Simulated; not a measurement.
# GaS3: a trial structure relaxed, part 4 of 4

Aim: relax GaS3 from this start, AlF3 type (R-3c, No. 167), and see where it ends.

DFT PBE, scalar-relativistic, plane waves, PAW. The steps go on from the part before.

## (5) The relaxation (candidate A)

Input file input.yaml:

```yaml
crystal:
  lattice:
    - [2.6128155894, 1.5085097839, 6.4246148022]
    - [-2.6128155894, 1.5085097839, 6.4246148022]
    - [0.0, -3.0170195677, 6.4246148022]
  atoms:
    - { symbol: Ga, position: [0.5, 0.5, 0.5] }
    - { symbol: Ga, position: [0.0, 0.0, 0.0] }
    - { symbol: S, position: [0.0223223249, 0.4776776751, 0.75] }
    - { symbol: S, position: [0.75, 0.0223223249, 0.4776776751] }
    - { symbol: S, position: [0.4776776751, 0.75, 0.0223223249] }
    - { symbol: S, position: [0.9776776751, 0.5223223249, 0.25] }
    - { symbol: S, position: [0.25, 0.9776776751, 0.5223223249] }
    - { symbol: S, position: [0.5223223249, 0.25, 0.9776776751] }
basis:
  ecutwfc: 420
kpoints:
  mp_grid: { grid: [12, 12, 12] }
hamiltonian:
  xc: pbe
scf:
  occupations: { method: gaussian, width: 0.1 }
output:
  forces: true
  stress: true
  eigenvalues: true
relax:
  adjacent_minimum: "off"
  f_tol: 0.01
  max_steps: 80
  cell: { stress_tol: 0.05 }
```

Launch:

```sh
$ dft run input.yaml --threads 1 --pin off --max-ram 2560MiB --backend cpu --events-out ev --progress --plain --runs-dir out
```

The log of the run:

```text
Warning: RAYON_NUM_THREADS=1 ignored (pool sized by the plan → 1); use --threads N
Engine: dft, x86_64-unknown-linux-gnu
Pseudopotentials: kind: paw
Pseudopotential: Ga, paw, valence charge 13, recommended cutoff 420 eV (normal), Ga.paw
Pseudopotential: S, paw, valence charge 6, recommended cutoff 420 eV (normal), S.paw
Functional definition: PBE
  parameter kappa = 0.804
  parameter beta = 0.06672455060314922
  exchange = pbe_x(kappa = kappa, mu = beta*pi^2/3)
  correlation = pbe_c(beta = beta)
Crystal: 8 atoms, lattice volume = 151.934 Å³
Basis set: ecut = 420 eV, 2973 PW (Γ), exchange–correlation on 96×96×96 points (8 copies of the dense FFT grid, shifted against one another)
Bands: 39, of which v1, the nominal top of the filled ones, is band 31 counted from 1 (30 counted from 0)
Symmetry: 12 space group operations
Space group: R-3c (ITA 167), of the structure as read, at distance tolerance 5.3e-5 Å
k-points: 189 of 1728
Non-local potential: Ga, projectors of the file, l = 0: 2, l = 1: 2, l = 2: 3, l = 3: 1
Non-local potential: S, projectors of the file, l = 0: 2, l = 1: 2, l = 2: 2
PAW form: soft (Blöchl's): semilocal exchange-correlation on the pseudo side does not see the compensation charge
PAW one-centre angular grid: Ga, 590 points (default); XC on 64 Gauss nodes
PAW one-centre angular grid: S, 110 points (default); XC on 64 Gauss nodes
Initial density: superposition of atomic densities (neutral atoms: chi_scale 0, normalization atom), corrected by the library's trained network
Initial wavefunctions: pseudopotential atomic-orbital guess
Functional: x = pbe(κ = 0.804, μ = 0.2195149727645171), c = pbe(β = 0.06672455060314922)
SCF iter   1: F=—  HF=-12976.761534 eV  |F-HF|=—  |Δ(HF+E_count)|=         —  Δρ=3.14e-3  dr2=1.26e-2  ethr=1.77e-3  ⟨swp⟩=7.1  Hψ=30640  notcnv=0
preconditioner: auto → Kerker (q_TF=auto, 2.350 Å⁻¹)  [metal: Δε(μ)=0.002 eV  Ē_g=11.769 eV  σ=0.100 eV  W_gap=0.01  n_scr=28 (ndim 8)  ℏωp=23.7 eV  f_vac=0.001  D(μ)=3.95/eV (n_scr^D=28)]
SCF iter   2: F=—  HF=-12976.761689 eV  |F-HF|=—  |Δ(HF+E_count)|=   1.55e-4  Δρ=1.80e-3  dr2=4.56e-3  ethr=2.03e-5  ⟨swp⟩=2.3  Hψ=11588  notcnv=0
SCF iter   3: F=—  HF=-12976.761720 eV  |F-HF|=—  |Δ(HF+E_count)|=   3.09e-5  Δρ=3.14e-4  dr2=1.18e-4  ethr=7.35e-6  ⟨swp⟩=2.0  Hψ=9561  notcnv=0
SCF iter   4: F=—  HF=-12976.761747 eV  |F-HF|=—  |Δ(HF+E_count)|=   2.73e-5  Δρ=1.37e-4  dr2=3.35e-5  ethr=1.91e-7  ⟨swp⟩=2.1  Hψ=10302  notcnv=0
SCF iter   5: F=—  HF=-12976.761821 eV  |F-HF|=—  |Δ(HF+E_count)|=   7.43e-5  Δρ=6.90e-5  dr2=6.36e-6  ethr=5.40e-8  ⟨swp⟩=2.0  Hψ=12617  notcnv=0
SCF iter   6: F=—  HF=-12976.761817 eV  |F-HF|=—  |Δ(HF+E_count)|=   4.07e-6  Δρ=2.54e-5  dr2=9.03e-7  ethr=1.03e-8  ⟨swp⟩=2.2  Hψ=12326  notcnv=0
SCF iter   7: F=-12976.761818 eV  HF=-12976.761818 eV  |F-HF|=2.50e-8  |Δ(HF+E_count)|=   6.44e-7  Δρ=4.01e-6  dr2=3.05e-8  ethr=1.61e-10  ⟨swp⟩=7.5  Hψ=35694  notcnv=0
SCF 1 converged in 7 iterations: F = -12976.761818 eV  dr2 = 3.05e-8
relax step   1: F+E_penalty+E_count = -12976.76181769 eV  Δ(F+E_penalty+E_count) = +0.000e0 eV  max|allowed force component| = 2.192e-2 eV/Å  Δτ_max = 0.0000 Å  P = -0.077 GPa  Ω = 151.934 Å³  (7 SCF iters, dr2 threshold 1.00e-7 eV, accepted)
Crystal: 8 atoms, lattice volume = 151.893 Å³
Basis set: ecut = 420 eV, 2967 PW (Γ), exchange–correlation on 96×96×96 points (8 copies of the dense FFT grid, shifted against one another)
Initial density: handed on by an earlier stage of this run
Initial wavefunctions: those handed on with the density
iter 1 solved again at ethr=1.63e-7 eV; its pass at ethr=3.10e-3 eV (dr2=1.01e-4 eV) is discarded
SCF iter   1: F=—  HF=-12976.762399 eV  |F-HF|=—  |Δ(HF+E_count)|=         —  Δρ=3.32e-4  dr2=1.05e-4  ethr=1.63e-7  ⟨swp⟩=3.0  Hψ=36739  notcnv=0
preconditioner: auto → Kerker (q_TF=auto, 2.350 Å⁻¹)  [metal: Δε(μ)=0.002 eV  Ē_g=11.767 eV  σ=0.100 eV  W_gap=0.01  n_scr=28 (ndim 8)  ℏωp=23.7 eV  f_vac=0.000  D(μ)=4.04/eV (n_scr^D=28)]
SCF iter   2: F=—  HF=-12976.762514 eV  |F-HF|=—  |Δ(HF+E_count)|=   1.15e-4  Δρ=1.95e-4  dr2=4.09e-5  ethr=1.63e-7  ⟨swp⟩=1.0  Hψ=7371  notcnv=0
SCF iter   3: F=—  HF=-12976.762511 eV  |F-HF|=—  |Δ(HF+E_count)|=   2.50e-6  Δρ=2.90e-5  dr2=1.34e-6  ethr=6.60e-8  ⟨swp⟩=2.3  Hψ=11394  notcnv=0
SCF iter   4: F=—  HF=-12976.762511 eV  |F-HF|=—  |Δ(HF+E_count)|=   2.59e-7  Δρ=1.75e-5  dr2=4.66e-7  ethr=2.16e-9  ⟨swp⟩=2.5  Hψ=12499  notcnv=0
iter 5 did not close the SCF: its close was put off for the readings that it lacked (scf_convergence_deferred on its scf_iter line)
SCF iter   5: F=-12976.762511 eV  HF=-12976.762511 eV  |F-HF|=5.05e-9  |Δ(HF+E_count)|=   3.78e-8  Δρ=5.73e-6  dr2=6.76e-8  ethr=7.52e-10  ⟨swp⟩=3.0  Hψ=13826  notcnv=0
SCF iter   6: F=-12976.762511 eV  HF=-12976.762511 eV  |F-HF|=1.12e-9  |Δ(HF+E_count)|=   1.60e-8  Δρ=1.24e-6  dr2=3.74e-9  ethr=1.09e-10  ⟨swp⟩=2.0  Hψ=24626  notcnv=0
SCF 2 converged in 6 iterations: F = -12976.762511 eV  dr2 = 3.74e-9
relax step   2: F+E_penalty+E_count = -12976.76251080 eV  Δ(F+E_penalty+E_count) = -6.931e-4 eV  max|allowed force component| = 1.528e-2 eV/Å  Δτ_max = 0.0019 Å  P = +0.041 GPa  Ω = 151.893 Å³  energy of the carried Pulay correction = +5.771e-6 eV  (6 SCF iters, dr2 threshold 1.23e-7 eV, accepted)
Crystal: 8 atoms, lattice volume = 151.995 Å³
iter 1 solved again at ethr=7.33e-9 eV; its pass at ethr=3.10e-3 eV (dr2=4.54e-6 eV) is discarded
SCF iter   1: F=—  HF=-12976.762466 eV  |F-HF|=—  |Δ(HF+E_count)|=         —  Δρ=8.09e-5  dr2=5.29e-6  ethr=7.33e-9  ⟨swp⟩=3.0  Hψ=35158  notcnv=0
preconditioner: auto → Kerker (q_TF=auto, 2.350 Å⁻¹)  [metal: Δε(μ)=0.001 eV  Ē_g=11.764 eV  σ=0.100 eV  W_gap=0.01  n_scr=28 (ndim 8)  ℏωp=23.7 eV  f_vac=0.000  D(μ)=4.05/eV (n_scr^D=28)]
SCF iter   2: F=—  HF=-12976.762587 eV  |F-HF|=—  |Δ(HF+E_count)|=   1.21e-4  Δρ=4.51e-5  dr2=1.82e-6  ethr=7.33e-9  ⟨swp⟩=1.0  Hψ=7371  notcnv=0
SCF iter   3: F=—  HF=-12976.762587 eV  |F-HF|=—  |Δ(HF+E_count)|=   2.21e-7  Δρ=5.97e-6  dr2=6.11e-8  ethr=2.93e-9  ⟨swp⟩=2.7  Hψ=12526  notcnv=0
SCF iter   4: F=—  HF=-12976.762587 eV  |F-HF|=—  |Δ(HF+E_count)|=   1.05e-8  Δρ=3.71e-6  dr2=2.22e-8  ethr=9.86e-11  ⟨swp⟩=2.6  Hψ=12222  notcnv=0
iter 5 did not close the SCF: its close was put off for the readings that it lacked (scf_convergence_deferred on its scf_iter line)
SCF iter   5: F=-12976.762587 eV  HF=-12976.762587 eV  |F-HF|=7.60e-10  |Δ(HF+E_count)|=   1.95e-9  Δρ=1.27e-6  dr2=3.24e-9  ethr=3.58e-11  ⟨swp⟩=3.0  Hψ=13703  notcnv=0
SCF iter   6: F=-12976.762587 eV  HF=-12976.762587 eV  |F-HF|=9.28e-11  |Δ(HF+E_count)|=   1.12e-9  Δρ=2.86e-7  dr2=2.42e-10  ethr=5.23e-12  ⟨swp⟩=1.1  Hψ=22757  notcnv=0
SCF 3 converged in 6 iterations: F = -12976.762587 eV  dr2 = 2.42e-10
relax step   3: F+E_penalty+E_count = -12976.76258706 eV  Δ(F+E_penalty+E_count) = -7.626e-5 eV  max|allowed force component| = 1.145e-2 eV/Å  Δτ_max = 0.0010 Å  P = +0.005 GPa  Ω = 151.995 Å³  energy of the carried Pulay correction = -8.570e-6 eV  (6 SCF iters, dr2 threshold 1.46e-8 eV, accepted)
Crystal: 8 atoms, lattice volume = 152.074 Å³
iter 1 solved again at ethr=2.49e-8 eV; its pass at ethr=3.10e-3 eV (dr2=1.55e-5 eV) is discarded
SCF iter   1: F=—  HF=-12976.762562 eV  |F-HF|=—  |Δ(HF+E_count)|=         —  Δρ=1.38e-4  dr2=1.43e-5  ethr=2.49e-8  ⟨swp⟩=3.1  Hψ=35877  notcnv=0
preconditioner: auto → Kerker (q_TF=auto, 2.349 Å⁻¹)  [metal: Δε(μ)=0.002 eV  Ē_g=11.764 eV  σ=0.100 eV  W_gap=0.01  n_scr=28 (ndim 8)  ℏωp=23.7 eV  f_vac=0.000  D(μ)=4.06/eV (n_scr^D=28)]
SCF iter   2: F=—  HF=-12976.762685 eV  |F-HF|=—  |Δ(HF+E_count)|=   1.23e-4  Δρ=7.97e-5  dr2=5.09e-6  ethr=2.31e-8  ⟨swp⟩=1.0  Hψ=7371  notcnv=0
SCF iter   3: F=—  HF=-12976.762643 eV  |F-HF|=—  |Δ(HF+E_count)|=   4.25e-5  Δρ=9.72e-6  dr2=1.60e-7  ethr=8.22e-9  ⟨swp⟩=2.5  Hψ=13306  notcnv=0
SCF iter   4: F=—  HF=-12976.762643 eV  |F-HF|=—  |Δ(HF+E_count)|=   4.86e-8  Δρ=4.80e-6  dr2=3.11e-8  ethr=2.59e-10  ⟨swp⟩=2.1  Hψ=11117  notcnv=0
iter 5 did not close the SCF: its close was put off for the readings that it lacked (scf_convergence_deferred on its scf_iter line)
SCF iter   5: F=-12976.762643 eV  HF=-12976.762643 eV  |F-HF|=5.78e-10  |Δ(HF+E_count)|=  3.64e-12  Δρ=1.46e-6  dr2=3.44e-9  ethr=5.02e-11  ⟨swp⟩=2.9  Hψ=13401  notcnv=0
SCF iter   6: F=-12976.762643 eV  HF=-12976.762643 eV  |F-HF|=7.28e-11  |Δ(HF+E_count)|=   1.03e-9  Δρ=2.84e-7  dr2=1.69e-10  ethr=5.54e-12  ⟨swp⟩=1.8  Hψ=23210  notcnv=0
SCF 4 converged in 6 iterations: F = -12976.762643 eV  dr2 = 1.69e-10
relax step   4: F+E_penalty+E_count = -12976.76264272 eV  Δ(F+E_penalty+E_count) = -5.566e-5 eV  max|allowed force component| = 2.190e-4 eV/Å  Δτ_max = 0.0019 Å  P = +0.005 GPa  Ω = 152.074 Å³  energy of the carried Pulay correction = -1.977e-5 eV  (6 SCF iters, dr2 threshold 8.19e-9 eV, accepted)
Initial wavefunctions: pseudopotential atomic-orbital guess (no wavefunctions were taken with the density)
iter 1 solved again at ethr=1.26e-7 eV; its pass at ethr=3.10e-3 eV (dr2=7.83e-5 eV) is discarded
SCF iter   1: F=—  HF=-12976.762404 eV  |F-HF|=—  |Δ(HF+E_count)|=         —  Δρ=8.63e-5  dr2=2.36e-7  ethr=1.26e-7  ⟨swp⟩=3.0  Hψ=51204  notcnv=0
SCF iter   2: F=—  HF=-12976.762614 eV  |F-HF|=—  |Δ(HF+E_count)|=   2.10e-4  Δρ=4.37e-5  dr2=6.05e-8  ethr=3.80e-10  ⟨swp⟩=2.0  Hψ=10297  notcnv=0
SCF iter   3: F=—  HF=-12976.762658 eV  |F-HF|=—  |Δ(HF+E_count)|=   4.43e-5  Δρ=5.26e-7  dr2=1.36e-10  ethr=9.76e-11  ⟨swp⟩=2.0  Hψ=9843  notcnv=0
iter 4 did not close the SCF: its close was put off for the readings that it lacked (scf_convergence_deferred on its scf_iter line)
SCF iter   4: F=-12976.762658 eV  HF=-12976.762658 eV  |F-HF|=7.28e-12  |Δ(HF+E_count)|=   3.11e-9  Δρ=1.84e-7  dr2=3.73e-11  ethr=1.00e-12  ⟨swp⟩=2.0  Hψ=10105  notcnv=0
iter 5 did not close the SCF: its close was put off for the readings that it lacked (scf_convergence_deferred on its scf_iter line)
SCF iter   5: F=-12976.762658 eV  HF=-12976.762658 eV  |F-HF|=7.28e-12  |Δ(HF+E_count)|=  1.82e-12  Δρ=1.02e-7  dr2=1.39e-11  ethr=1.00e-12  ⟨swp⟩=1.0  Hψ=7371  notcnv=0
iter 6 did not close the SCF: its close was put off for the readings that it lacked (scf_convergence_deferred on its scf_iter line)
SCF iter   6: F=-12976.762658 eV  HF=-12976.762658 eV  |F-HF|=1.82e-12  |Δ(HF+E_count)|=  1.46e-11  Δρ=3.81e-8  dr2=1.71e-12  ethr=1.00e-12  ⟨swp⟩=1.0  Hψ=7371  notcnv=0
iter 7 did not close the SCF: its close was put off for the readings that it lacked (scf_convergence_deferred on its scf_iter line)
SCF iter   7: F=-12976.762658 eV  HF=-12976.762658 eV  |F-HF|=7.28e-12  |Δ(HF+E_count)|=  1.82e-12  Δρ=9.53e-9  dr2=9.61e-14  ethr=1.00e-12  ⟨swp⟩=1.0  Hψ=7371  notcnv=0
SCF iter   8: F=-12976.762658 eV  HF=-12976.762658 eV  |F-HF|=0.00e0  |Δ(HF+E_count)|=  3.64e-12  Δρ=3.57e-9  dr2=1.75e-14  ethr=1.00e-12  ⟨swp⟩=1.5  Hψ=15697  notcnv=0
SCF 5 converged in 8 iterations: F = -12976.762658 eV  dr2 = 1.75e-14
relax step   5: F+E_penalty+E_count = -12976.76265813 eV  Δ(F+E_penalty+E_count) = -1.541e-5 eV  max|allowed force component| = 2.240e-4 eV/Å  Δτ_max = 0.0000 Å  P = +0.005 GPa  Ω = 152.074 Å³  stress off target by 5.38e-3 GPa  SCF on the basis re-selected at this cell (its energy is not comparable with the rows above)  (8 SCF iters)
basis re-selected at this cell: Δ(F+E_penalty+E_count) = -1.541e-5 eV, ΔP = -0.000 GPa vs the last step (what re-selecting the basis moved, of the pressure what is left beyond the Pulay correction that the steps carried, after the strain that the cell walked since its last selection, with what the two solves' SCF thresholds leave and, on support functions, any second-order correction that the steps lacked; it is no measure of the basis error at this ecutwfc). This SCF's stress stands 5.38e-3 GPa from its target on what of the cell is left free (relax.cell.stress_tol is 5.00e-2 GPa) and its largest allowed force component is 2.24e-4 eV/Å (relax.f_tol is 1.00e-2 eV/Å): within both
SCF converged after 8 iterations
Free energy (F): -12976.762658 eV
Harris-Foulkes:  -12976.762658 eV  (|F-HF|=0.00e0)
Internal energy: -12976.742352 eV  (E = F + TS)
E sigma→0 (E₀):  -12976.752505 eV
Entropy (-TS):   -0.020306 eV (-2.538 meV/atom)
Fermi energy:    7.230283 eV
--- Per-component energies (eV) ---
  E_band       = -109.847204
  E_kinetic    = 860.538300
  E_local      = -4946.882180  (includes V_loc(G=0)·N_el)
  E_nonlocal   = 1027.691297
  E_hartree    = 2220.814719
  E_xc         = -714.239245
  E_vxc        = -632.225913  (∫ρ·V_xc dr)
  E_paw        = -7583.762432  (= ΣΔE_a)
  E_vpaw       = -860.597888  (= ΣTr[D̂ρ^β])
  E_aug_tail   = -0.000263  (compensation charges beyond the density's cutoff)
  E_ewald      = -3840.902548
  E_smearing   = -0.020306  (= −TS)
  E_closure    = 0.000000  (closes the sum)
  Σ components = -12976.762658   (vs F -12976.762658, Δ=0.00e0)
--- Forces (eV/Å), atoms counted from 1 ---
  atom   1  Ga    -0.00000000    -0.00000000     0.00000000
  atom   2  Ga     0.00000000     0.00000000    -0.00000000
  atom   3  S      0.00022400    -0.00000000    -0.00000000
  atom   4  S     -0.00011200     0.00019399    -0.00000000
  atom   5  S     -0.00011200    -0.00019399     0.00000000
  atom   6  S     -0.00022400    -0.00000000     0.00000000
  atom   7  S      0.00011200    -0.00019399     0.00000000
  atom   8  S      0.00011200     0.00019399    -0.00000000
  max |Σ_I F_I| component: 2.31e-17 eV/Å
--- Stress (GPa, compression-positive) ---
        0.005377      -0.000000      -0.000000
       -0.000000       0.005377      -0.000000
       -0.000000      -0.000000       0.004832
  P = ⅓ Tr σ = 0.0052 GPa (0.052 kbar)
--- Band table (eV; the first three rows and the last of 189) ---
  k-point 0: bands = ["-8.3708", "-7.8687", "-7.8687", "-7.7454", "-7.7454", "-7.6793", "-7.6793", "-7.6629", "-7.6629", "-7.6465", "-7.6268", "-7.5162", "-4.3141", "-4.3141", "-4.0569", "-4.0569", "-0.7864", "0.0865", "0.9210", "1.8661", "1.8661", "2.9173", "2.9173", "3.3853", "3.6236", "5.6178", "5.6178", "5.6547", "5.6547", "5.6573", "7.4590", "9.1887", "9.1887", "9.2720", "9.2720", "10.8737", "10.8737", "10.8950", "12.2459"]
  k-point 1: bands = ["-8.3351", "-7.8899", "-7.8671", "-7.7600", "-7.7480", "-7.6801", "-7.6790", "-7.6655", "-7.6632", "-7.6465", "-7.6264", "-7.4482", "-4.3886", "-4.3680", "-4.1324", "-4.0767", "-0.7570", "0.1230", "0.9829", "1.8470", "2.0098", "2.6417", "3.0259", "3.7250", "3.8218", "5.2082", "5.4660", "5.6360", "5.7838", "5.8895", "7.4203", "8.9648", "9.1360", "9.1370", "9.2525", "10.4572", "10.9005", "11.3876", "12.3207"]
  k-point 2: bands = ["-8.2328", "-7.9344", "-7.8619", "-7.7765", "-7.7531", "-7.6801", "-7.6784", "-7.6674", "-7.6641", "-7.6465", "-7.6244", "-7.3033", "-4.5749", "-4.5708", "-4.2723", "-4.1532", "-0.6540", "0.2232", "1.0815", "1.9136", "2.3192", "2.4219", "3.3210", "4.1770", "4.3378", "4.6284", "5.2976", "5.5784", "5.8774", "6.1074", "7.2486", "8.2875", "8.9166", "8.9513", "9.1987", "10.1247", "10.9820", "11.9115", "12.6051"]
  k-point 188: bands = ["-7.9899", "-7.9899", "-7.8077", "-7.8077", "-7.8077", "-7.8077", "-7.6717", "-7.6717", "-7.6717", "-7.6717", "-7.6318", "-7.6318", "-4.1922", "-4.1922", "-4.1922", "-4.1922", "-0.2480", "-0.2480", "1.9580", "1.9580", "2.4493", "2.4493", "2.4493", "2.4493", "4.4203", "4.4203", "5.4183", "5.4183", "5.4183", "5.4183", "8.7177", "8.7177", "9.2668", "9.2668", "9.2668", "9.2668", "12.4815", "12.4815", "12.4815"]
--- Relaxed structure (4 steps of the walk, 4 accepted, 1 SCFs on fresh bases) ---
  F+E_penalty+E_count = -12976.76265813 eV   max|allowed force component| = 2.240e-4 eV/Å   (the final SCF, on the basis selected at the relaxed cell)
  cell:  # Å, volume = 152.0742 Å³
    - [2.60847041009503, 1.5060010934582768, 6.451982232334204]
    - [-2.60847041009503, 1.5060010934582768, 6.451982232334204]
    - [1.4694091211720179e-33, -3.0120021868663405, 6.451982232345925]
  atoms:
    - { symbol: Ga, position: [0.49999999999999994, 0.49999999999999994, 0.5] }
    - { symbol: Ga, position: [4.49202494439602e-21, 4.492024944396038e-21, -8.984049888798664e-21] }
    - { symbol: S, position: [0.022114103238431382, 0.47788589676156845, 0.7499999999999998] }
    - { symbol: S, position: [0.75, 0.022114103238431493, 0.47788589676156845] }
    - { symbol: S, position: [0.4778858967615685, 0.7499999999999999, 0.02211410323843166] }
    - { symbol: S, position: [0.9778858967615686, 0.5221141032384314, 0.2500000000000002] }
    - { symbol: S, position: [0.2499999999999999, 0.9778858967615683, 0.5221141032384315] }
    - { symbol: S, position: [0.5221141032384314, 0.25, 0.9778858967615686] }
```

It took 11 min on 1 thread of AMD EPYC (Zen 3), shared host; peak memory 1 GiB.

Relaxation path:

```
step  E - E(step 1) (eV/cell)  largest force component (eV/Å)  pressure (GPa)  volume (Å³)
   1                   0.0000                          0.0219           -0.08       151.93
   2                  -0.0007                          0.0153            0.04       151.89
   3                  -0.0008                          0.0114            0.01       151.99
   4                  -0.0008                          0.0002            0.01       152.07
   5                  -0.0008                          0.0002            0.01       152.07
```

Step 1 is the start. Step 5 repeats the geometry before it on a plane-wave basis chosen anew for that cell, so its energy need not be comparable with the rows above.

Lengths and angles in the start's conventional setting:

|  | before | after | change |
| --- | --- | --- | --- |
| a (Å) | 5.226 | 5.217 | -0.2 % |
| b (Å) | 5.226 | 5.217 | -0.2 % |
| c (Å) | 19.274 | 19.356 | +0.4 % |
| volume (Å³/atom) | 18.99 | 19.01 | +0.1 % |
| shortest distance (Å) | 2.465 | 2.459 | -0.2 % |
| space group (0.01 Å) | R-3c | R-3c | same |

The run keeps the 12 symmetry operations of the start, so it could not have lowered the symmetry.

## (6) Changed: occupations.width 0.15

Input file input.yaml:

```yaml
crystal:
  lattice:
    - [2.6084704101, 1.5060010935, 6.4519822323]
    - [-2.6084704101, 1.5060010935, 6.4519822323]
    - [0.0, -3.0120021869, 6.4519822323]
  atoms:
    - { symbol: Ga, position: [0.5, 0.5, 0.5] }
    - { symbol: Ga, position: [0.0, 0.0, 0.0] }
    - { symbol: S, position: [0.0221141032, 0.4778858968, 0.75] }
    - { symbol: S, position: [0.75, 0.0221141032, 0.4778858968] }
    - { symbol: S, position: [0.4778858968, 0.75, 0.0221141032] }
    - { symbol: S, position: [0.9778858968, 0.5221141032, 0.25] }
    - { symbol: S, position: [0.25, 0.9778858968, 0.5221141032] }
    - { symbol: S, position: [0.5221141032, 0.25, 0.9778858968] }
basis:
  ecutwfc: 420
kpoints:
  mp_grid: { grid: [12, 12, 12] }
hamiltonian:
  xc: pbe
scf:
  occupations: { method: gaussian, width: 0.15 }
output:
  forces: true
  eigenvalues: true
  stress: true
```

Launch:

```sh
$ dft run input.yaml --threads 1 --pin off --max-ram 2560MiB --backend cpu --events-out ev --progress --plain --runs-dir out
```

The log of the run, cut to the lines that bear on the results:

```text
Warning: RAYON_NUM_THREADS=1 ignored (pool sized by the plan → 1); use --threads N
[...]
Pseudopotentials: kind: paw
Pseudopotential: Ga, paw, valence charge 13, recommended cutoff 420 eV (normal), Ga.paw
Pseudopotential: S, paw, valence charge 6, recommended cutoff 420 eV (normal), S.paw
Functional definition: PBE
[...]
Crystal: 8 atoms, lattice volume = 152.074 Å³
[...]
  atom   5  S      0.00098659     0.00170882    -0.00000000
  atom   6  S      0.00197317     0.00000000     0.00000000
  atom   7  S     -0.00098659     0.00170882    -0.00000000
  atom   8  S     -0.00098659    -0.00170882     0.00000000
[...]
--- Stress (GPa, compression-positive) ---
        0.025491       0.000000      -0.000000
        0.000000       0.025491       0.000000
       -0.000000       0.000000       0.029381
  P = ⅓ Tr σ = 0.0268 GPa (0.268 kbar)
--- Band table (eV; the first three rows and the last of 189) ---
[...]
```

It took 1.8 min on 1 thread of AMD EPYC (Zen 3), shared host; peak memory 0.98 GiB.

```csv
run,ending,energy change,pressure (GPa),gap (eV),force (eV/Å),cycles,time
step 5,converged,0,0.0,0.00,0.00,-,11 min
variant,converged,0.0 meV/atom (σ→0),0.0,0.00,0.00,7,1.8 min
```

Changing the smearing hardly moves the energy: 0.0 meV/atom.

## (7) Results

The summary covers parts 1 to 4.

Formation energies count from the elements, computed with the same settings in runs not shown here.

Rows marked E are candidates relaxed earlier by the same steps.

| candidate | start | space group at the end | atoms | volume (Å³/atom) | energy above the lowest (meV/atom) | gap on the mesh (eV) | formation energy (eV/atom) |
| --- | --- | --- | --- | --- | --- | --- | --- |
| A | AlF3 type (R-3c, No. 167) | R-3c | 8 | 19.01 | 0.0 | 0.00 | +0.206 |
| E1 | Ni3Sn (D0_19) type (P6_3/mmc, No. 194) | P6_3/mmc | 8 | 18.51 | 89.2 | 0.00 | +0.295 |

What this shows: A (R-3c) is lowest, 89 meV/atom under E1. The ranking holds among these candidates alone. The lowest formation energy here, +0.21 eV/atom, is positive, so the elements lie lower than the structures tried; another structure of the compound can lie lower. The final runs have no spin polarisation, so no magnetic state was tried and one may lie lower.
